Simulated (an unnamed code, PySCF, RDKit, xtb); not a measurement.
# CH5NSZn: from the formula to a structure, part 3 of 3

Task: start from the formula CH5NSZn, draw up candidate structures, narrow them down in stages, and characterise the one that lies lowest at 298.15 K.

xtb, the unnamed code and PySCF; isolated molecules. Earlier steps stand in the parts before.

## (16) Electronic excitations (TD-CAM-B3LYP/def2-SVPD)

An in-house driver calls PySCF's response routines at TD-CAM-B3LYP/def2-SVPD; it has no typed input.

What it wrote:

```text
coarse grid: 36416 points
cycle   1  E = -2273.0391769368  dE = -2.214e-01  |g| = 6.751e-01  |ddm| = 3.502e+00
cycle   2  E = -2272.9867942580  dE =  5.238e-02  |g| = 9.142e-01  |ddm| = 2.084e+00
cycle   3  E = -2273.1266605428  dE = -1.399e-01  |g| = 5.000e-02  |ddm| = 1.053e+00
cycle   4  E = -2273.1272930601  dE = -6.325e-04  |g| = 2.855e-02  |ddm| = 1.198e-01
cycle   5  E = -2273.1275150494  dE = -2.220e-04  |g| = 8.840e-03  |ddm| = 4.610e-02
cycle   6  E = -2273.1275333155  dE = -1.827e-05  |g| = 3.232e-03  |ddm| = 1.562e-02
cycle   7  E = -2273.1275365465  dE = -3.231e-06  |g| = 6.777e-04  |ddm| = 6.047e-03
final grid: 73848 points
cycle   8  E = -2273.1275214890  dE = -2.274e-07  |g| = 5.531e-04  |ddm| = 2.136e-03
cycle   9  E = -2273.1275215046  dE = -1.553e-08  |g| = 6.130e-04  |ddm| = 1.333e-03
cycle  10  E = -2273.1275215694  dE = -6.484e-08  |g| = 7.605e-05  |ddm| = 6.507e-04
cycle  11  E = -2273.1275215713  dE = -1.943e-09  |g| = 3.649e-05  |ddm| = 1.436e-04
cycle  12  E = -2273.1275215720  dE = -6.903e-10  |g| = 1.216e-05  |ddm| = 1.096e-04
converged SCF energy = -2273.1275215720

Static polarisability (au): isotropic 68.323, principal 54.014 61.411 89.546

Singlet excitations
state   eV       nm        f      main configurations
  1   4.7646    260.2   0.01330   H->L 0.87
  2   5.2245    237.3   0.07680   H-1->L 0.81, H-1->L+1 0.11
  3   5.2696    235.3   0.01494   H->L+1 0.86
  4   5.7412    216.0   0.02657   H->L+2 0.79, H-2->L 0.15
  5   5.8884    210.6   0.00111   H-1->L+2 0.97
  6   6.1753    200.8   0.03462   H-1->L+1 0.74, H-2->L+1 0.10, H-1->L 0.08
  7   6.5458    189.4   0.17421   H-2->L 0.70, H->L+2 0.13
  8   6.8480    181.1   0.19851   H-2->L+1 0.72

Triplet excitations (Tamm-Dancoff, eV): 4.5062 4.5963 4.8549
```

The roots found:

```
excited state  energy (eV)  strength
            1        4.765    0.0133
            2        5.224    0.0768
            3        5.270    0.0149
            4        5.741    0.0266
            5        5.888    0.0011
            6        6.175    0.0346
            7        6.546    0.1742
            8        6.848    0.1985
```

## (17) NMR shieldings (GIAO PBE0/pcSseg-1)

An in-house driver calls PySCF's response routines at GIAO PBE0/pcSseg-1; it has no typed input.

What it wrote:

```text
coarse grid: 36416 points
cycle   1  E = -2272.6254403848  dE = -2.346e-01  |g| = 1.113e+00  |ddm| = 2.811e+00
cycle   2  E = -2272.3470793743  dE =  2.784e-01  |g| = 2.053e+00  |ddm| = 1.591e+00
cycle   3  E = -2272.7593148744  dE = -4.122e-01  |g| = 7.422e-02  |ddm| = 9.879e-01
cycle   4  E = -2272.7601902173  dE = -8.753e-04  |g| = 4.753e-02  |ddm| = 1.450e-01
cycle   5  E = -2272.7607830500  dE = -5.928e-04  |g| = 5.390e-03  |ddm| = 5.832e-02
cycle   6  E = -2272.7607880956  dE = -5.046e-06  |g| = 2.653e-03  |ddm| = 6.691e-03
final grid: 73848 points
cycle   7  E = -2272.7607971757  dE =  1.851e-06  |g| = 4.838e-03  |ddm| = 5.226e-03
cycle   8  E = -2272.7607910619  dE =  6.114e-06  |g| = 9.139e-03  |ddm| = 7.520e-03
cycle   9  E = -2272.7608003290  dE = -9.267e-06  |g| = 6.448e-04  |ddm| = 4.224e-03
cycle  10  E = -2272.7608004048  dE = -7.582e-08  |g| = 9.405e-05  |ddm| = 4.667e-04
cycle  11  E = -2272.7608004065  dE = -1.654e-09  |g| = 1.110e-05  |ddm| = 8.599e-05
cycle  12  E = -2272.7608004065  dE = -3.138e-11  |g| = 3.334e-06  |ddm| = 1.451e-05
converged SCF energy = -2272.7608004065

GIAO shielding tensors (ppm)
atom      isotropic    diamagn.    paramagn.     s11        s22        s33       span
  0 C      172.749     248.615     -75.866    162.991    165.642    189.614     26.623
  1 N      274.221     315.524     -41.303    240.578    281.348    300.738     60.160
  2 S      710.672    1056.338    -345.666    630.252    648.735    853.030    222.778
  3 Zn    1571.930    2523.469    -951.540   1134.189   1175.859   2405.742   1271.553
  4 H       29.266      31.253      -1.987     23.048     27.490     37.261     14.212
  5 H       29.267      29.800      -0.533     23.048     27.492     37.260     14.212
  6 H       29.475      27.952       1.523     23.611     26.518     38.297     14.685
  7 H       31.578      30.265       1.314     23.373     26.277     45.085     21.712
  8 H       31.578      31.355       0.222     23.372     26.277     45.083     21.711
```

Isotropic shieldings (absolute, not shifts):

```
atoms  shielding (ppm)
   C1            172.7
   N2            274.2
   S3            710.7
  Zn4           1571.9
   H5            29.27
   H6            29.27
   H7            29.48
   H8            31.58
   H9            31.58
```

## (18) The cation at the same geometry (PBE0/def2-TZVPD)

The input, input.yaml:

```yaml
crystal:
  periodic: [false, false, false]
  atoms:
    - symbol: C
      position_ang: [1.678534, 1.487530, -1.020535]
    - symbol: N
      position_ang: [-2.641060, 0.269294, 0.639532]
    - symbol: S
      position_ang: [0.130312, 1.404562, -2.021381]
    - symbol: Zn
      position_ang: [-1.307056, 0.784420, -0.499347]
    - symbol: H
      position_ang: [1.949235, 0.510226, -0.595941]
    - symbol: H
      position_ang: [1.610186, 2.231503, -0.214000]
    - symbol: H
      position_ang: [2.479993, 1.797607, -1.706194]
    - symbol: H
      position_ang: [-2.874607, 0.911597, 1.396191]
    - symbol: H
      position_ang: [-2.564439, -0.661893, 1.047832]
basis:
  gaussian: {orbitals: def2-TZVPD}
magnetization: {spin_polarized: true, initial_magnetization: 1}
total_charge: 1
hamiltonian: {xc: pbe0}
```

Launch:

```console
$ dft run input.yaml --threads 2 --pin off --max-ram 4350MiB --events-out events.jsonl --progress --plain --runs-dir runs
```

What it wrote (excerpt; [...] marks lines left out):

```text
Warning: RAYON_NUM_THREADS=2 ignored (pool sized by the plan → 2); use --threads N
[... 2 set-up lines as earlier in the session ...]
[...]
1460 factors; their error is unknown
[...]
mean field -61843.91633997 eV, -2272.7220061819 hartree, gradient 1.4e-5 eV, S^2 0.764510; 5 other end points of the search recorded, 0 dependent functions left out
reference -61843.91638543 eV, -2272.7220078525 hartree; 32, 31 occupied and 184, 185 virtual orbitals, 1460 factors
Total energy: -61843.91638543 eV, -2272.7220078525 hartree
```

Wall time 30 s (2 threads of Arm Neoverse V2, shared host); peak memory 0.84 GiB.

Difference from the parent: 8.72 eV.

## (19) The anion at the same geometry (PBE0/def2-TZVPD)

The input, input.yaml:

```yaml
crystal:
  periodic: [false, false, false]
  atoms:
    - {symbol: C, position_ang: [1.678534, 1.487530, -1.020535]}
    - {symbol: N, position_ang: [-2.641060, 0.269294, 0.639532]}
    - {symbol: S, position_ang: [0.130312, 1.404562, -2.021381]}
    - {symbol: Zn, position_ang: [-1.307056, 0.784420, -0.499347]}
    - {symbol: H, position_ang: [1.949235, 0.510226, -0.595941]}
    - {symbol: H, position_ang: [1.610186, 2.231503, -0.214000]}
    - {symbol: H, position_ang: [2.479993, 1.797607, -1.706194]}
    - {symbol: H, position_ang: [-2.874607, 0.911597, 1.396191]}
    - {symbol: H, position_ang: [-2.564439, -0.661893, 1.047832]}
basis:
  gaussian: {orbitals: def2-TZVPD}
magnetization: {spin_polarized: true, initial_magnetization: 1}
hamiltonian: {xc: pbe0}
total_charge: -1
scf: {lower_state_search: off}
```

Launch:

```console
$ dft run input.yaml --threads 2 --pin off --max-ram 4350MiB --events-out events.jsonl --progress --plain --runs-dir runs
```

What it wrote (excerpt; [...] marks lines left out):

```text
Warning: RAYON_NUM_THREADS=2 ignored (pool sized by the plan → 2); use --threads N
[... 2 set-up lines as earlier in the session ...]
[...]
1460 factors; their error is unknown
[...]
mean field -61852.26637330 eV, -2273.0288642469 hartree, gradient 5.8e-6 eV, S^2 0.751100; 0 other end points of the search recorded, 0 dependent functions left out
reference -61852.26642652 eV, -2273.0288662026 hartree; 33, 32 occupied and 183, 184 virtual orbitals, 1460 factors
Total energy: -61852.26642652 eV, -2273.0288662026 hartree
Checks for a lower state left out: stability, starts, cluster_reference, orbital_swaps, neighbouring_geometries, increment
```

Wall time 8.4 s (2 threads of Arm Neoverse V2, shared host); peak memory 0.71 GiB.

Parent less the species with the added electron: -0.37 eV. The extra electron isn't bound at this geometry, so the number measures the basis, not the molecule.

## (20) The triplet at the same geometry (PBE0/def2-TZVPD)

Edit input.yaml of step 19 so:

```diff
@@ -4,3 +4,3 @@
     - {symbol: C, position_ang: [1.678534, 1.487530, -1.020535]}
-    - {symbol: N, position_ang: [-2.641060, 0.269294, 0.639532]}
+    - {symbol: "N", position_ang: [-2.641060, 0.269294, 0.639532]}
     - {symbol: S, position_ang: [0.130312, 1.404562, -2.021381]}
@@ -13,6 +13,8 @@
 basis:
-  gaussian: {orbitals: def2-TZVPD}
-magnetization: {spin_polarized: true, initial_magnetization: 1}
-hamiltonian: {xc: pbe0}
-total_charge: -1
-scf: {lower_state_search: off}
+  gaussian:
+    orbitals: def2-TZVPD
+hamiltonian:
+  xc: pbe0
+magnetization:
+  spin_polarized: true
+  initial_magnetization: 2
```

Launch:

```console
$ dft run input.yaml --threads 2 --pin off --max-ram 4350MiB --events-out events.jsonl --progress --plain --runs-dir runs
```

What it wrote (excerpt; [...] marks lines left out):

```text
Warning: RAYON_NUM_THREADS=2 ignored (pool sized by the plan → 2); use --threads N
[... 2 set-up lines as earlier in the session ...]
[...]
1460 factors; their error is unknown
[...]
mean field -61848.25418842 eV, -2272.8814191720 hartree, gradient 7.6e-6 eV, S^2 2.010133; 7 other end points of the search recorded, 0 dependent functions left out
reference -61848.25425128 eV, -2272.8814214820 hartree; 33, 31 occupied and 183, 185 virtual orbitals, 1460 factors
Total energy: -61848.25425128 eV, -2272.8814214820 hartree
```

It took 43 s on 2 threads of Arm Neoverse V2, shared host; peak memory 1.2 GiB.

It lies 4.38 eV above the singlet.

## (21) Outcome

What follows sums up all 3 parts.

| quantity | value |
| --- | --- |
| lowest structure found | C[S][Zn][NH2], singlet, Cs |
| next finalist | C[NH][Zn][SH], singlet, 3.3 kcal/mol higher in G |
| share at equilibrium, among the finalists | 99.6 % |
| funnel | 150 starts, 112 minima at GFN2-xTB, 20 screening runs, 5 rescued, 6 relaxed, 3 ranked |
| harmonic wavenumbers, lowest and highest (B3LYP-D3(BJ)/def2-SVP) | 90 and 3600 cm⁻¹ |
| rotational constants, same geometry | 0.4642, 0.0601, 0.05424 cm⁻¹ |
| dipole moment (PBE0/def2-TZVPD) | 2.42 D |
| HOMO energy (PBE0/def2-TZVPD) | -6.69 eV |
| LUMO energy (PBE0/def2-TZVPD) | -0.85 eV |
| HOMO–LUMO gap (PBE0/def2-TZVPD) | 5.85 eV |
| lowest excitation (TD-CAM-B3LYP/def2-SVPD) | 4.76 eV (f = 0.013) |
| strongest of the states computed, same level | 6.85 eV (f = 0.199) |
| lowest triplet excitation, same level, Tamm-Dancoff | 4.51 eV |
| vertical ionisation energy | 8.72 eV |
| vertical electron affinity | -0.37 eV (unbound: the value depends on the basis) |
| vertical triplet less singlet | +4.38 eV |

The lowest structure found is `C[S][Zn][NH2]`. The margin of 3.3 kcal/mol over the next finalist is beyond the usual error of the last level; it says nothing of structures that weren't ranked. B3LYP-D3(BJ)/def2-SVP and MP2/def2-SVP already put its bonding pattern lowest among the structures in one piece; HF/def2-SVP favours the singlet C[NH][Zn][SH]. 7 minima inside the window were never screened. Lowest found is not proven lowest: the search is finite, and each finalist counts with one conformer. Patterns outside the rules of the enumeration were met only by chance.
